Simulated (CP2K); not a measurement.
**PM3 run of C3H10BO− (SMILES CC[BH-](C)O)**

What is the vertical electron affinity of C3H10BO− at PM3? 

Program for the calculation: CP2K 2026.2.

2 further runs of the same task are left out: 2 set aside as unsound or not needed.

## 1. The structure to begin with

C3H10BO−: 15 atoms, total charge -1, spin state singlet. As SMILES, `CC[BH-](C)O`. The shape is that of a GFN2-xTB optimisation. This is one conformer, not always the lowest.

Bond lengths: C1–C2 1.525 Å, C2–B3 1.669 Å, B3–C4 1.661 Å, B3–O5 1.510 Å, C1–H6 1.099 Å, C1–H7 1.089 Å, C1–H8 1.090 Å, C2–H9 1.098 Å, C2–H10 1.100 Å, B3–H11 1.215 Å, C4–H12 1.093 Å, C4–H13 1.095 Å, C4–H14 1.093 Å, O5–H15 0.957 Å. Some angles: C1–C2–B3 113.5°, C2–B3–C4 107.8°, C2–B3–O5 110.3°, C4–B3–O5 110.4°, C1–C2–H9 108.5°, C1–C2–H10 108.0°, B3–C2–H9 110.1°, B3–C2–H10 110.3°, C2–C1–H6 113.0°, C2–C1–H7 109.6°.

## 2. Energy and gradient at PM3

Contents of mol.inp:

```
&global
   project mol
   run_type ENERGY_FORCE
   print_level MEDIUM
&end global
&force_eval
   method Quickstep
   &dft
      charge -1
      # Quickstep
      &qs
         method PM3
         eps_default 1.0E-10
         &se
            &coulomb
               cutoff [angstrom] 50
               rc_range [angstrom] 0
            &end coulomb
            &exchange
               cutoff [angstrom] 50
               rc_range [angstrom] 0
            &end exchange
         &end se
      &end qs
      &poisson
         periodic NONE
         poisson_solver ANALYTIC
      &end poisson
      # SCF settings
      &scf
         scf_guess ATOMIC
         eps_scf 1.0E-06
         max_scf 100
         added_mos 4
         &diagonalization
            algorithm STANDARD
         &end diagonalization
         &mixing
            method DIRECT_P_MIXING
            alpha 0.4
         &end mixing
      &end scf
      &print
         &moments
            periodic F
            reference COM
            max_moment 1
         &end moments
         &mo ON
            energies T
            occupation_numbers T
            ndigits 6
            &each
               qs_scf 0
            &end each
            add_last NUMERIC
         &end mo
         &hirshfeld OFF
         &end hirshfeld
      &end print
   &end dft
   &subsys
      &cell
         abc 10.7 13.2 11.8
         periodic NONE
      &end cell
      &coord
         C     -0.307370     1.792450     0.987050
         C      0.467320     0.569560     0.507430
         B     -0.493880    -0.580500    -0.225780
         C      0.472160    -1.871790    -0.622150
         O     -1.144160    -0.008870    -1.462990
         H      0.340770     2.572420     1.411600
         H     -0.861270     2.223340     0.154310
         H     -1.029530     1.500210     1.748770
         H      0.993510     0.131150     1.365300
         H      1.249030     0.912800    -0.185850
         H     -1.394200    -0.925540     0.513910
         H     -0.080610    -2.651660    -1.151830
         H      1.307640    -1.580680    -1.267720
         H      0.906650    -2.335850     0.267180
         H     -0.426050     0.252970    -2.039240
      &end coord
      &topology
         &center_coordinates
         &end center_coordinates
      &end topology
   &end subsys
   # extra output
   &print
      &forces ON
      &end forces
   &end print
&end force_eval
```

Run with:

```sh
$ OMP_NUM_THREADS=1 cp2k.psmp mol.inp > mol.out
```

Standard output:

```text
CP2K| version string:                                       CP2K version 2026.2
[...]
 GLOBAL| Method name                                                        CP2K
[...]
 GLOBAL| Run type                                                   ENERGY_FORCE
[...]
                             - Atoms:                                         15
[...]
                             - Spherical basis functions:                     30
[...]
 Number of electrons:                                                         32
[...]
     1 P_Mix/Diag. 0.40E+00    0.0     0.70501063       -23.3235549850 -2.33E+01
[...]
    18 DIIS/Diag.  0.81E-07    0.0     0.00000014       -31.7700189800 -3.76E-12
  *** SCF run converged in    18 steps ***
  Core-core repulsion energy [eV]:                           2357.41335291668338
  Core Hamiltonian energy [eV]:                             -1334.30624383069994
  Two-electron integral energy [eV]:                        -3775.22658136125847
  Electronic energy [eV]:                                   -3221.91953451132895
  Total energy [eV]:                                         -864.50618159464591
  Atomic reference energy [eV]:                               859.16726881856221
  Heat of formation [kcal/mol]:                              -123.11826319785342
[...]
 SE_DIPOLE| Moment [Debye]         -2.14537301      -2.00066050      -0.56444703
 SE_DIPOLE| Derivative [a.u.]       0.00000000       0.00000000       0.00000000
 ENERGY| Total FORCE_EVAL ( QS ) energy [hartree]            -31.770018979992209
 FORCES| Atomic forces [hartree/bohr]
 FORCES|   Atom     x               y               z               |f|
 FORCES|      1  7.90585166E-03 -1.85944107E-02 -7.24862607E-03   2.14661869E-02
 FORCES|      2 -1.15525443E-02  8.82274212E-03  4.09039571E-03   1.51007746E-02
 FORCES|      3  1.86013576E-02  1.00093473E-02 -1.81703030E-02   2.78631917E-02
 FORCES|      4 -5.80820327E-03  5.91874104E-03  3.80219194E-03   9.12268515E-03
 FORCES|      5  6.27550785E-03 -2.76644268E-03  3.00394718E-03   7.48724933E-03
 FORCES|      6 -9.95445559E-05 -4.52947986E-05  8.35293717E-06   1.09683677E-04
 FORCES|      7 -2.93687511E-03  3.99184938E-03 -3.23342221E-03   5.91735718E-03
 FORCES|      8 -3.52959181E-03  4.44908039E-04  4.17277112E-03   5.48342779E-03
 FORCES|      9  1.27419718E-04 -5.00951821E-03  2.66772850E-04   5.01823438E-03
 FORCES|     10  6.27043280E-04 -3.32257716E-03 -4.14421151E-03   5.34856909E-03
 FORCES|     11  6.70793068E-04 -1.06481754E-03  1.24874584E-03   1.77289760E-03
 FORCES|     12 -2.88174020E-03  2.10920482E-03  2.07109742E-04   3.57715893E-03
 FORCES|     13 -1.79929017E-03  3.53991516E-03  2.78493054E-04   3.98070381E-03
[...]
```

Run time: 1.5 s. Hardware: 1 thread of Intel Xeon Platinum 8175M at 2.50GHz (Skylake/Cascade Lake), shared host; peak memory 0.19 GiB.

## 3. Doublet [C3H10BO]2−

Contents of qs.inp:

```
&force_eval
   method QS
   &dft
      charge -2
      multiplicity 2
      unrestricted_kohn_sham T
      &qs
         method PM3
         eps_default 1.0E-10
         &se
            &coulomb
               cutoff [angstrom] 50
               rc_range [angstrom] 0
            &end coulomb
            &exchange
               cutoff [angstrom] 50
               rc_range [angstrom] 0
            &end exchange
         &end se
      &end qs
      &poisson
         periodic NONE
         poisson_solver ANALYTIC
      &end poisson
      &scf
         scf_guess ATOMIC
         eps_scf 1.0E-06
         max_scf 100
         added_mos 4
         &diagonalization
            algorithm STANDARD
         &end diagonalization
         &mixing
            method DIRECT_P_MIXING
            alpha 0.4
         &end mixing
      &end scf
      &print
         &moments
            periodic F
            reference COM
            max_moment 1
         &end moments
         &mo ON
            energies T
            occupation_numbers T
            ndigits 6
            &each
               qs_scf 0
            &end each
            add_last NUMERIC
         &end mo
         &hirshfeld OFF
         &end hirshfeld
      &end print
   &end dft
   &subsys
      &cell
         abc [angstrom] 10.7 13.2 11.8
         periodic NONE
      &end cell
      &coord
         C     -0.307370     1.792450     0.987050
         C      0.467320     0.569560     0.507430
         B     -0.493880    -0.580500    -0.225780
         C      0.472160    -1.871790    -0.622150
         O     -1.144160    -0.008870    -1.462990
         H      0.340770     2.572420     1.411600
         H     -0.861270     2.223340     0.154310
         H     -1.029530     1.500210     1.748770
         H      0.993510     0.131150     1.365300
         H      1.249030     0.912800    -0.185850
         H     -1.394200    -0.925540     0.513910
         H     -0.080610    -2.651660    -1.151830
         H      1.307640    -1.580680    -1.267720
         H      0.906650    -2.335850     0.267180
         H     -0.426050     0.252970    -2.039240
      &end coord
      &topology
         &center_coordinates
         &end center_coordinates
      &end topology
   &end subsys
   &print
      &forces ON
      &end forces
   &end print
&end force_eval
&global
   project_name qs
   run_type ENERGY_FORCE
   print_level MEDIUM
&end global
```

Run with:

```sh
$ OMP_NUM_THREADS=1 cp2k.psmp -i qs.inp > qs.out 2>&1
```

Standard output:

```text
CP2K| version string:                                       CP2K version 2026.2
[...]
 GLOBAL| Method name                                                        CP2K
[...]
 GLOBAL| Run type                                                   ENERGY_FORCE
[...]
                             - Atoms:                                         15
[...]
                             - Spherical basis functions:                     30
[...]
 Number of electrons:                                                         17
[...]
     1 P_Mix/Diag. 0.40E+00    0.0     0.40365404       -23.2874607069 -2.33E+01
[...]
    36 DIIS/Diag.  0.46E-06    0.0     0.00000068       -31.4802008760 -1.22E-11
  *** SCF run converged in    36 steps ***
  Core-core repulsion energy [eV]:                           2357.41335291668338
  Core Hamiltonian energy [eV]:                             -1347.84559378125300
  Two-electron integral energy [eV]:                        -3732.37517811014868
  Electronic energy [eV]:                                   -3214.03318283632734
  Total energy [eV]:                                         -856.61982991964430
  Atomic reference energy [eV]:                               859.16726881856221
  Heat of formation [kcal/mol]:                                58.74534123171852
[...]
 SE_DIPOLE| Moment [Debye]         -1.14409793       5.62210308       4.61699519
 SE_DIPOLE| Derivative [a.u.]       0.00000000       0.00000000       0.00000000
 ENERGY| Total FORCE_EVAL ( QS ) energy [hartree]            -31.480200876052024
 FORCES| Atomic forces [hartree/bohr]
 FORCES|   Atom     x               y               z               |f|
 FORCES|      1 -1.16911075E-02 -7.19786550E-02 -3.37877358E-02   8.03692719E-02
 FORCES|      2 -3.00365344E-02  1.31497824E-02  5.14135898E-03   3.31895127E-02
 FORCES|      3  2.18468615E-02  2.01371410E-03 -1.89300589E-02   2.89773624E-02
 FORCES|      4 -4.02936800E-03  4.68332592E-03  3.13830046E-03   6.92952220E-03
 FORCES|      5  1.73295353E-03 -4.63950964E-03 -6.48746992E-03   8.16182844E-03
 FORCES|      6  4.28286740E-02  6.75573104E-02  3.54038589E-02   8.74741032E-02
 FORCES|      7 -6.81158665E-03  4.09451842E-03 -5.38229503E-03   9.59853601E-03
 FORCES|      8 -8.84538634E-03 -1.69774981E-03  5.36937545E-03   1.04858670E-02
 FORCES|      9  1.32019400E-03 -7.27890338E-03  1.03441135E-03   7.46962874E-03
 FORCES|     10  1.75460248E-03 -4.64292422E-03 -6.43982254E-03   8.13060203E-03
 FORCES|     11 -7.02330585E-04 -1.34439906E-03  4.84029213E-03   5.07238652E-03
 FORCES|     12 -2.73145098E-03 -1.71390963E-04 -8.44089407E-04   2.86403321E-03
 FORCES|     13 -8.17254286E-04  2.64032738E-03 -4.46803779E-04   2.79979765E-03
[...]
```

Wall time 1.6 s (1 thread of Intel Xeon Platinum 8175M at 2.50GHz (Skylake/Cascade Lake), shared host); peak memory 0.19 GiB.

## 4. Summary of results

At PM3:

| quantity | value |
| --- | --- |
| singlet C3H10BO−: total energy | -31.77002 Eh |
| singlet C3H10BO−: HOMO energy | -4.13 eV |
| singlet C3H10BO−: LUMO energy | 8.35 eV |
| singlet C3H10BO−: HOMO–LUMO gap | 12.48 eV |
| singlet C3H10BO−: heat of formation at this unrelaxed shape | -123.1 kcal/mol |
| singlet C3H10BO−: largest force on an atom | 1.433 eV/Å |
| doublet [C3H10BO]2−: total energy | -31.48020 Eh |
| doublet [C3H10BO]2−: HOMO energy (highest over α and β) | 7.39 eV |
| doublet [C3H10BO]2−: LUMO energy (lowest over α and β) | 13.12 eV |
| doublet [C3H10BO]2−: heat of formation at this unrelaxed shape | 58.7 kcal/mol |
| doublet [C3H10BO]2−: largest force on an atom | 4.498 eV/Å |
| vertical electron affinity (to the doublet dianion) | -7.886 eV |

The dianion lies 7.89 eV (761 kJ/mol) above the anion: the electron isn't bound at this level. The largest force (singlet C3H10BO−) is 1.43 eV/Å: the shape isn't a stationary point for this species at this level. The HOMO (doublet [C3H10BO]2−) lies at positive energy, 7.39 eV: the electron is unbound at this level or held by a compact basis; values depend on the basis.
